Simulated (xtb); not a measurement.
**SiAsN2H7 (SMILES N[SiH](N)[AsH2]): GFN0-xTB**

What is the electronic atomisation energy of SiAsN2H7 at GFN0-xTB? 

The calculation is run with xtb 6.7.1.

8 further runs of the same task are left out: 8 set aside as unsound or not needed.

## (1) The system as given

SiAsN2H7: 11 atoms, total charge 0, spin state singlet. As SMILES, `N[SiH](N)[AsH2]`. Geometry: a GFN2-xTB relaxation, a rough one for these elements and not checked as a minimum. This is one conformer, not always the lowest.

Bond lengths: N1–Si2 1.728 Å, Si2–N3 1.729 Å, Si2–As4 2.324 Å, N1–H5 1.007 Å, N1–H6 1.007 Å, Si2–H7 1.489 Å, N3–H8 1.007 Å, N3–H9 1.007 Å, As4–H10 1.508 Å, As4–H11 1.499 Å. Some angles: N1–Si2–N3 103.6°, N1–Si2–As4 110.9°, N3–Si2–As4 106.7°, N1–Si2–H7 111.1°, N3–Si2–H7 111.8°, As4–Si2–H7 112.4°, Si2–N1–H5 117.7°, Si2–N1–H6 119.2°, Si2–N3–H8 117.7°, Si2–N3–H9 118.5°.

## (2) Energy and gradient at GFN0-xTB

Contents of mol.xyz:

```xyz
11
AsH7N2Si
N     -1.143980     0.968500    -0.139690
Si     0.304310     0.131050     0.292280
N     -0.236810    -1.065040     1.417280
As     1.173200    -1.014500    -1.533060
H     -1.128790     1.527130    -0.976990
H     -1.667900     1.444310     0.576730
H      1.296390     1.057240     0.905820
H      0.417340    -1.780100     1.691000
H     -0.763480    -0.765740     2.221190
H      1.790440     0.246540    -2.083020
H     -0.040730    -0.749390    -2.371530
```

The run is started by

```sh
$ xtb --uhf 0 --grad --gfn0 --json -- mol.xyz | tee run.log
```

The log of the run:

```text
* xtb version 6.7.1
[...]
[WARNING] Please study the warnings concerning your input carefully
-1- prog_main_parseArguments: The use of '--gfn0' is discouraged, please use '--gfn 0' next time
########################################################################
[...]
          :  # basis functions                  42          :
[...]
          :  # electrons                        26          :
[...]
 Zeroth order Hamiltonian       ...        0 min,  0.000 sec ( 10.761%)
[...]
         ::                     SUMMARY                     ::
         :::::::::::::::::::::::::::::::::::::::::::::::::::::
         :: total energy             -14.014585431946 Eh    ::
         :: gradient norm              0.035161104841 Eh/a0 ::
         :: HOMO-LUMO gap              4.399043717541 eV    ::
         ::.................................................::
         :: H0 energy                -13.946604870427 Eh    ::
         :: repulsion energy           0.148668207717 Eh    ::
         :: electrostat energy        -0.213697903853 Eh    ::
         :: -> Gsolv                   0.000000000000 Eh    ::
         ::    -> Gsasa                0.000000000000 Eh    ::
         ::    -> Gshift               0.000000000000 Eh    ::
         :: dispersion energy         -0.002950865383 Eh    ::
         :: short-range corr.          0.000000000000 Eh    ::
         :: add. restraining           0.000000000000 Eh    ::
         :: total charge              -0.000000000000 e     ::
         :::::::::::::::::::::::::::::::::::::::::::::::::::::
[...]
        13        2.0000           -0.4026558             -10.9568 (HOMO)
        14                         -0.2409939              -6.5578 (LUMO)
[...]
     #   Z          covCN         q      C6AA      α(0)
     1   7 N        2.541    -1.245    65.264    12.093
     2  14 Si       3.478     0.838   129.766    21.330
     3   7 N        2.541    -1.229    64.161    11.990
     4  33 As       2.869    -0.093   239.689    28.132
     5   1 H        0.861     0.406     0.468     1.071
     6   1 H        0.861     0.439     0.414     1.008
     7   1 H        0.910    -0.084     5.036     3.510
     8   1 H        0.861     0.409     0.462     1.065
     9   1 H        0.861     0.440     0.414     1.007
    10   1 H        0.971     0.034     2.523     2.482
    11   1 H        0.972     0.084     1.930     2.171
[...]
          | TOTAL ENERGY              -14.014585431946 Eh   |
          | GRADIENT NORM               0.035161104841 Eh/α |
          | HOMO-LUMO GAP               4.399043717541 eV   |
           -------------------------------------------------
[...]
```

Standard error:

```text
normal termination of xtb
```

Run time: 0.052 s. Hardware: 1 thread of Intel Xeon Platinum 8259CL at 2.50GHz (Skylake/Cascade Lake), shared host.

## (3) The As atom: a single-point energy at GFN0-xTB

Contents of coord:

```
$coord angs
     0.0000000     0.0000000     0.0000000  As
$end
```

Run the same way, it converges to -2.35969 Eh (log not shown).

## (4) The H atom: a single-point energy at GFN0-xTB

Contents of input.xyz:

```xyz
1

H      0.00000000     0.00000000     0.00000000
```

Run the same way, it converges to -0.43814 Eh (log not shown).

## (5) The N atom: a single-point energy at GFN0-xTB

Contents of mol.coord:

```
$coord
      0.000000000000      0.000000000000      0.000000000000  n
$end
```

Run the same way, it converges to -2.65700 Eh (log not shown).

## (6) The Si atom: a single-point energy at GFN0-xTB

Contents of .CHRG:

```
0
```

Contents of .UHF:

```
2
```

Contents of in.coord:

```
$coord angs
     0.0000000     0.0000000     0.0000000  Si
$end
```

Run the same way, it converges to -1.64860 Eh (log not shown).

## (7) Results

At GFN0-xTB:

| quantity | value |
| --- | --- |
| molecule: total energy | -14.01459 Eh |
| molecule: dipole moment | 2.55 D |
| molecule: HOMO energy | -10.96 eV |
| molecule: LUMO energy | -6.56 eV |
| molecule: HOMO–LUMO gap | 4.40 eV |
| molecule: dispersion energy | -7.75 kJ/mol |
| molecule: largest force on an atom | 1.270 eV/Å |
| molecule: mean polarisability (D4 model) | 85.9 bohr³ |
| As atom: total energy | -2.35969 Eh |
| As atom: dipole moment | 0.00 D |
| As atom: HOMO energy (partly filled) | -10.20 eV |
| As atom: LUMO energy | -0.15 eV |
| As atom: mean polarisability (D4 model) | 31.0 bohr³ |
| H atom: total energy | -0.43814 Eh |
| H atom: dipole moment | 0.00 D |
| H atom: HOMO energy (partly filled) | -11.92 eV |
| H atom: mean polarisability (D4 model) | 5.0 bohr³ |
| N atom: total energy | -2.65700 Eh |
| N atom: dipole moment | 0.00 D |
| N atom: HOMO energy (partly filled) | -11.54 eV |
| N atom: mean polarisability (D4 model) | 7.5 bohr³ |
| Si atom: total energy | -1.64860 Eh |
| Si atom: dipole moment | 0.00 D |
| Si atom: HOMO energy (partly filled) | -8.28 eV |
| Si atom: LUMO energy | -8.28 eV |
| Si atom: mean polarisability (D4 model) | 38.9 bohr³ |
| electronic atomisation energy | 44.227 eV |

**Reading.** The method runs without spin polarisation, so open shells lack the exchange term that lowers high spin: such energies come out too high. The largest force (molecule) is 1.27 eV/Å: the shape isn't a stationary point for this species at this level. Taking the molecule apart into free atoms costs 44.23 eV (4267 kJ/mol), before zero-point energy and without spin-orbit coupling. Tight-binding and semi-empirical models aren't fitted to free atoms, so this value can be far from the true one.
